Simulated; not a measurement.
# 1T-ZrS2 monolayer: molecular dynamics, part 2 of 3

Purpose: to see how the atoms of the slab or sheet move when hot. The start is relaxed first. Runs: 210 steps of 2 fs at constant energy, with velocities drawn for 600 K; 280 steps of 3 fs under a Langevin thermostat at 450 K. The slab cell is 3×3, 1 layer thick.

DFT LDA, plane waves, PAW, scalar-relativistic, no spin polarisation. Earlier steps stand in the parts before.

## 6. Frames and traces

One step in 16; energies are changes from step 0; msd is the mean square displacement from the start, the centre of mass held:

```
time (fs)  T (K)  potential energy change (meV/atom)  total energy change (meV/atom)  msd Zr (Å²)  msd S (Å²)
      0.0    600                                 0.0                            0.00        0.000       0.000
     32.0    217                                47.7                            0.11        0.014       0.023
     64.0    365                                29.3                            0.04        0.046       0.020
     96.0    267                                41.5                            0.05        0.069       0.027
    128.0    232                                45.9                            0.07        0.072       0.033
    160.0    290                                38.6                            0.05        0.068       0.025
    192.0    343                                32.0                            0.05        0.048       0.027
    224.0    342                                32.1                            0.07        0.031       0.033
    256.0    359                                30.0                            0.04        0.034       0.032
    288.0    268                                41.4                            0.06        0.043       0.028
    320.0    289                                38.7                            0.06        0.034       0.021
    352.0    409                                23.8                            0.03        0.025       0.010
    384.0    257                                42.8                            0.08        0.022       0.017
    416.0    422                                22.2                            0.04        0.022       0.021
    420.0    422                                22.2                            0.04        0.023       0.022
```

time (fs), T (K) and a bar:
```
      0.0        600 ##############################
     18.0        371 ############
     36.0        223 
     54.0        353 ##########
     74.0        309 #######
     92.0        259 ###
    110.0        256 ###
    128.0        232 #
    146.0        288 #####
    164.0        282 #####
    182.0        313 #######
    200.0        347 ##########
    220.0        337 #########
    238.0        383 #############
    256.0        359 ###########
    274.0        240 #
    292.0        287 #####
    310.0        325 ########
    328.0        272 ####
    346.0        371 ############
    366.0        379 ############
    384.0        257 ###
    402.0        347 ##########
    420.0        422 ################
```

Maxima of the velocity power spectrum (cm⁻¹, relative height; resolution about 160 cm⁻¹): 100 (82), 260 (100).

## 7. Positions and forces

Extended XYZ, with forces in eV/Å:

```xyz
27
Lattice="11.040 0.000 0.000 -5.520 9.561 0.000 0.000 0.000 13.900" Properties=species:S:1:pos:R:3:forces:R:3 pbc="T T T" time_fs=104.0 T=269 dE=1.1130
Zr    0.143   -0.057    2.423   -0.738   -0.473   -0.299
S     1.817    1.006    3.798    0.142    0.407    0.528
S    -0.178    2.059    0.983    0.698   -0.083    0.194
Zr   -2.051    3.133    2.252    0.273    0.547    0.634
S    -0.127    4.388    3.619    0.190   -0.794    0.597
S    -1.914    5.311    1.015   -0.230    0.381    0.337
Zr   -3.514    6.453    2.715    0.316   -0.255   -0.018
S    -1.774    7.438    4.013    0.035    0.348   -0.646
S    -3.675    8.302    1.123   -0.194    0.723   -0.211
Zr    3.918    0.075    2.413   -0.558   -0.492    0.951
S     5.475    1.201    3.925   -0.275   -0.568   -0.364
S     3.467    2.044    1.016    0.425    0.502    0.044
Zr    1.620    3.047    2.466    0.418    0.645   -0.219
S     3.700    4.224    3.875   -1.028    0.331    0.176
S     1.985    5.244    0.936   -0.314   -0.096    0.302
Zr    0.207    6.300    2.176   -0.438    0.342   -0.037
S     1.758    7.429    3.831   -0.177   -0.836    0.128
S    -0.037    8.528    1.025    0.465   -0.001   -0.291
Zr    7.495   -0.010    2.704   -0.081    0.401   -0.039
S     9.240    1.135    3.955   -0.113    0.131   -0.484
S     7.114    2.037    1.218    0.461   -0.348   -0.876
Zr    5.328    3.359    2.386    0.566   -0.413   -0.113
S     7.275    4.249    3.808    0.003   -0.491    0.103
S     5.545    5.371    1.042   -0.333    0.211    0.012
Zr    3.783    6.389    2.458   -0.228   -0.073   -0.161
S     5.345    7.514    3.928    0.740   -0.064    0.129
S     3.619    8.547    1.154   -0.023    0.019   -0.378
27
Lattice="11.040 0.000 0.000 -5.520 9.561 0.000 0.000 0.000 13.900" Properties=species:S:1:pos:R:3:forces:R:3 pbc="T T T" time_fs=210.0 T=338 dE=0.8827
Zr   -0.016   -0.047    2.430   -0.169    0.278    0.080
S     1.781    1.063    3.787    0.383    0.358    0.470
S     0.113    2.070    0.943   -0.127    0.094    0.343
Zr   -1.892    3.257    2.264    0.340    0.008    0.354
S    -0.086    4.310    3.695    0.810   -0.204   -0.102
S    -2.039    5.361    0.929    0.384    0.141    0.509
Zr   -3.622    6.366    2.752    0.284    0.253   -0.378
S    -1.529    7.395    3.916   -1.192    0.283   -0.706
S    -3.660    8.441    1.114    0.071   -0.107    0.220
Zr    3.651   -0.023    2.436    0.174   -0.234    0.555
S     5.535    1.152    3.948   -0.150   -0.214   -0.201
S     3.829    2.023    0.968   -0.405    0.317    0.354
Zr    1.741    3.145    2.462   -0.100    0.372   -0.385
S     3.739    4.252    3.790   -0.454   -0.520    0.246
S     1.823    5.398    0.825    0.718   -0.517    0.798
Zr    0.044    6.395    2.134   -0.418   -0.143    0.369
S     1.745    7.320    3.870    0.192   -0.059   -0.388
S     0.022    8.639    1.135    0.292   -0.019   -0.656
Zr    7.374    0.060    2.678   -0.117    0.036    0.603
S     9.258    1.153    3.883    0.155   -0.052   -0.209
S     7.533    1.966    1.059   -0.893   -0.119   -0.436
Zr    5.467    3.176    2.392   -0.166   -0.079   -0.043
S     7.405    4.194    3.851    0.348   -0.366    0.051
S     5.573    5.310    1.196    0.211    0.420   -0.222
Zr    3.640    6.382    2.502   -0.198   -0.452   -0.046
S     5.520    7.441    3.920   -0.121    0.125   -0.033
S     3.615    8.473    1.271    0.145    0.402   -1.150
27
Lattice="11.040 0.000 0.000 -5.520 9.561 0.000 0.000 0.000 13.900" Properties=species:S:1:pos:R:3:forces:R:3 pbc="T T T" time_fs=316.0 T=306 dE=0.9900
Zr   -0.166    0.015    2.413    0.423   -0.164    1.144
S     1.950    1.167    3.915   -0.199   -0.096   -0.361
S     0.119    1.965    1.055    0.042    1.046   -0.136
Zr   -1.635    3.251    2.435   -0.561    0.129   -0.266
S     0.082    4.369    3.784    0.474   -0.380   -0.152
S    -1.745    5.270    0.942   -0.105    0.157    0.542
Zr   -3.931    6.264    2.551    0.958    0.369   -0.780
S    -1.866    7.440    3.894    0.295    0.000   -0.605
S    -3.752    8.449    1.076    0.580   -0.004    0.415
Zr    3.476   -0.003    2.507    0.102   -0.278   -0.322
S     5.523    0.985    3.924    0.083    0.318   -0.359
S     3.860    2.108    0.958   -0.736   -0.287    0.487
Zr    2.029    3.242    2.354   -0.470    0.590   -0.070
S     3.813    4.370    3.805   -0.409   -1.279    0.313
S     1.945    5.302    0.908    0.204   -0.051    0.985
Zr   -0.139    6.497    2.381   -0.023   -0.635    0.134
S     1.853    7.451    3.916    0.168   -0.174   -0.532
S     0.171    8.488    0.998   -0.446    0.225   -0.186
Zr    7.257   -0.007    2.500    0.265    0.203    0.307
S     9.197    1.176    3.893    0.478   -0.637   -0.460
S     7.434    2.120    1.091   -0.014   -0.110    0.124
Zr    5.582    3.081    2.439    0.398    0.091    0.246
S     7.454    4.217    3.838   -0.033   -0.223    0.015
S     5.513    5.212    1.008    0.362    0.438    0.353
Zr    3.656    6.407    2.492   -1.097   -0.192   -0.214
S     5.562    7.400    3.965   -0.314    0.296   -0.138
S     3.792    8.382    1.066   -0.425    0.646   -0.484
27
Lattice="11.040 0.000 0.000 -5.520 9.561 0.000 0.000 0.000 13.900" Properties=species:S:1:pos:R:3:forces:R:3 pbc="T T T" time_fs=420.0 T=422 dE=0.5984
Zr    0.064   -0.006    2.479    0.084    0.694   -0.382
S     1.832    1.014    3.928   -0.357    0.117   -0.737
S    -0.184    2.147    1.020    0.474   -0.198    0.451
Zr   -1.761    3.114    2.610   -0.160    0.043   -0.272
S     0.025    4.117    3.973   -0.028    0.361   -0.188
S    -1.766    5.283    1.103   -0.185   -0.040    0.235
Zr   -3.636    6.430    2.265    0.275   -0.273   -0.232
S    -2.032    7.441    3.934    0.247   -0.248   -0.480
S    -3.711    8.567    0.894   -0.119   -0.132    0.695
Zr    3.683   -0.019    2.480    0.001    0.912   -0.095
S     5.548    0.993    3.769   -0.145    0.122   -0.026
S     3.627    2.108    1.008   -0.272   -0.112    0.756
Zr    1.868    3.257    2.387    0.799   -0.330   -0.370
S     3.649    4.188    3.885   -0.309    0.258   -0.571
S     1.755    5.418    0.996   -0.125   -0.532    0.885
Zr   -0.027    6.353    2.663    0.134    0.142    0.051
S     1.831    7.498    3.919    0.082   -0.303   -0.543
S    -0.126    8.341    1.141    0.246    0.015   -0.228
Zr    7.352   -0.003    2.254    0.175    0.243   -0.074
S     9.035    0.954    3.872    0.378    0.092   -0.365
S     7.308    2.187    0.990    0.199   -0.335    0.392
Zr    5.665    3.254    2.516   -0.474   -0.275    0.070
S     7.395    4.350    3.865   -0.372   -0.061   -0.124
S     5.460    5.225    1.051   -0.010    0.311    0.064
Zr    3.643    6.412    2.444   -0.379   -0.263   -0.222
S     5.489    7.437    3.661    0.233   -0.152    0.931
S     3.718    8.468    0.956   -0.391   -0.057    0.379
```

Reading of run 1. The temperature starts at 600 K and averages 329 K in the second half, where it ranges from 237 to 423 K; a mean near half the start is what vibrations about a minimum give, since they share energy equally between motion and strain. The total energy strays from its start by at most 0.11 meV/atom, 0.3 % of the mean kinetic energy, which is good for a step of 2 fs. No atom gets farther than 0.40 Å from its start, with the drift of the whole removed, against a typical distance of 2.5 Å between sites at the start.

## 8. Run 2

280 steps of 3 fs under a Langevin thermostat at 450 K, starting from the last frame of an earlier run, with new velocities.

File input.yaml:

```yaml
crystal:
  lattice:
    - [11.04, 0.0, 0.0]
    - [-5.52, 9.56092, 0.0]
    - [0.0, 0.0, 13.9]
  atoms:
    - { symbol: Zr, position: [0.00549653, -0.00067304, 0.17836688] }
    - { symbol: S, position: [0.21895666, 0.10608523, 0.28259331] }
    - { symbol: S, position: [0.09564994, 0.22457335, 0.07337584] }
    - { symbol: Zr, position: [0.0033152, 0.32572346, 0.18773579] }
    - { symbol: S, position: [0.2175461, 0.43055094, 0.28583305] }
    - { symbol: S, position: [0.11637029, 0.5526129, 0.07936147] }
    - { symbol: Zr, position: [0.00691159, 0.67257299, 0.16294545] }
    - { symbol: S, position: [0.20507007, 0.77831664, 0.2830207] }
    - { symbol: S, position: [0.111884, 0.89601837, 0.0643304] }
    - { symbol: Zr, position: [0.3326298, -0.00196862, 0.17838789] }
    - { symbol: S, position: [0.55445158, 0.10384462, 0.27117202] }
    - { symbol: S, position: [0.43883603, 0.22052976, 0.07249763] }
    - { symbol: Zr, position: [0.33952446, 0.34064991, 0.17169835] }
    - { symbol: S, position: [0.54949897, 0.43800948, 0.27948616] }
    - { symbol: S, position: [0.44225548, 0.56663556, 0.07164626] }
    - { symbol: Zr, position: [0.32983137, 0.66451827, 0.19157754] }
    - { symbol: S, position: [0.55791555, 0.7842162, 0.28197111] }
    - { symbol: S, position: [0.42475634, 0.87241018, 0.08209935] }
    - { symbol: Zr, position: [0.66579253, -0.00032006, 0.16218181] }
    - { symbol: S, position: [0.86825912, 0.09975143, 0.27858963] }
    - { symbol: S, position: [0.77631777, 0.22875401, 0.07120525] }
    - { symbol: Zr, position: [0.68325975, 0.34030687, 0.18099075] }
    - { symbol: S, position: [0.89734096, 0.45494813, 0.27805296] }
    - { symbol: S, position: [0.76781222, 0.54652061, 0.07560462] }
    - { symbol: Zr, position: [0.66532085, 0.67066197, 0.17584385] }
    - { symbol: S, position: [0.88613003, 0.77784918, 0.26340229] }
    - { symbol: S, position: [0.77966409, 0.88573258, 0.06875199] }
basis:
  ecutwfc: 420.0
kpoints:
  mp_grid: { grid: [1, 1, 1] }
hamiltonian:
  xc: lda
scf:
  occupations: { method: fermi_dirac, width: 0.05 }
  lower_state_search: "off"
md:
  timestep: 3.0
  n_steps: 280
  ensemble: nvt_langevin
  temperature: 450.0
  initial_velocities: maxwell_boltzmann
  seed: 706903
  friction: 0.02
```

Launch:

```sh
$ dft run input.yaml --threads 2 --pin off --max-ram 5120MiB --backend cpu --events-out ev --progress --plain --runs-dir out
```

Log, cut to the lines that bear on the results:

```text
Warning: md: disabling space-group detection — thermal motion breaks the input geometry's symmetry, so no spatial operation reduces the k-mesh or symmetrises the density; time reversal is kept, so that k and −k are solved as one point where they differ and the mesh holds both, and exact [...]
Warning: RAYON_NUM_THREADS=2 ignored (pool sized by the plan → 2); use --threads N
[...]
Pseudopotentials: kind: paw
Pseudopotential: Zr, paw, valence charge 12, recommended cutoff 420 eV (normal), Zr.paw
Pseudopotential: S, paw, valence charge 6, recommended cutoff 420 eV (normal), S.paw
[...]
Basis set: ecut = 420 eV, 28703 PW (Γ)
Bands: 135, of which v1, the nominal top of the filled ones, is band 108 counted from 1 (107 counted from 0)
Symmetry: 1 space group operations
k-points: 1
[...]
SCF iter   1: F=—  HF=-52387.818373 eV  |F-HF|=—  |Δ(HF+E_count)|=         —  Δρ=3.74e-3  dr2=2.38e-1  ethr=1.77e-3  ⟨swp⟩=7.0  Hψ=582  notcnv=0
[...]
md step     0: t =     0.00 fs  T =   433.3 K  F+E_penalty+E_count = -52387.77776128 eV  E_kin = 1.512342 eV  (10 SCF iters)
[...]
md step     3: t =     9.00 fs  T =   385.9 K  F+E_penalty+E_count = -52387.75115083 eV  E_kin = 1.346960 eV  (8 SCF iters)
md step     4: t =    12.00 fs  T =   324.3 K  F+E_penalty+E_count = -52387.71940058 eV  E_kin = 1.131859 eV  (8 SCF iters)
```

## 9. The log goes on: dynamics from the last frame of the run before

The log, continued, cut to the lines that bear on the results:

```text
md step     5: t =    15.00 fs  T =   357.2 K  F+E_penalty+E_count = -52387.68572962 eV  E_kin = 1.246689 eV  (7 SCF iters)
[...]
md step    21: t =    63.00 fs  T =   354.0 K  F+E_penalty+E_count = -52386.63658517 eV  E_kin = 1.235613 eV  (7 SCF iters)
[...]
md step    37: t =   111.00 fs  T =   392.2 K  F+E_penalty+E_count = -52386.84107829 eV  E_kin = 1.368913 eV  (7 SCF iters)
[...]
  atom   3  S      0.37596143     0.06828770     0.02623660
  atom   4  Zr     0.26099789     0.27299992     0.68406124
  atom   5  S     -1.17594201     0.35278425     1.14531499
  atom   6  S     -0.45544567    -0.37075865     0.48223673
  atom   7  Zr     0.52691280     0.87646168     0.35361661
  atom   8  S     -0.80951335     0.45244839    -0.01722814
[...]
--- MD trajectory: 280 steps, t = 0.0 → 840.0 fs ---
  final state: T = 496.8 K   F+E_penalty+E_count = -52386.59023117 eV   E_kin = 1.733894 eV
```

Wall time 16 min (2 threads of Intel Xeon 6975P-C (Granite Rapids), shared host); peak memory 1.1 GiB.

## 10. The trajectory

One step in 11; energies are changes from step 0; msd is the mean square displacement from the start, the centre of mass held:

```
time (fs)  T (K)  potential energy change (meV/atom)  msd Zr (Å²)  msd S (Å²)
      0.0    433                                 0.0        0.000       0.000
     33.0    389                                12.2        0.007       0.020
     66.0    391                                40.6        0.020       0.041
     99.0    358                                35.3        0.029       0.034
    132.0    436                                17.3        0.036       0.034
    165.0    348                                16.3        0.045       0.038
    198.0    371                                24.1        0.041       0.049
    231.0    424                                34.6        0.038       0.059
    264.0    539                                30.2        0.047       0.061
    297.0    378                                43.9        0.046       0.073
    330.0    513                                32.6        0.037       0.054
    363.0    648                                17.1        0.030       0.033
    396.0    509                                36.8        0.029       0.050
    429.0    557                                38.7        0.041       0.051
    462.0    622                                36.6        0.057       0.040
    495.0    421                                53.8        0.066       0.049
    528.0    504                                30.4        0.081       0.047
    561.0    352                                27.8        0.087       0.054
    594.0    457                                35.0        0.080       0.055
    627.0    385                                39.8        0.081       0.059
    660.0    495                                44.1        0.083       0.060
    693.0    436                                42.8        0.072       0.055
    726.0    517                                29.8        0.067       0.055
    759.0    422                                48.3        0.079       0.064
    792.0    420                                44.7        0.093       0.068
    825.0    501                                43.7        0.105       0.065
    840.0    497                                44.0        0.109       0.066
```

time (fs), T (K) and a bar:
```
      0.0        433 ##########
     36.0        431 ##########
     72.0        443 ###########
    111.0        392 ######
    147.0        401 #######
    183.0        415 ########
    219.0        368 ####
    255.0        558 #####################
    291.0        322 
    330.0        513 #################
    366.0        607 #########################
    402.0        663 ##############################
    438.0        555 #####################
    474.0        499 ################
    510.0        502 ################
    549.0        393 ######
    585.0        492 ###############
    621.0        449 ###########
    657.0        451 ###########
    693.0        436 ##########
    729.0        548 ####################
    768.0        467 #############
    804.0        400 #######
    840.0        497 ###############
```

Maxima of the velocity power spectrum (cm⁻¹, relative height; resolution about 79 cm⁻¹): 140 (92), 280 (100).

(Part 2 of 3 ends here.)
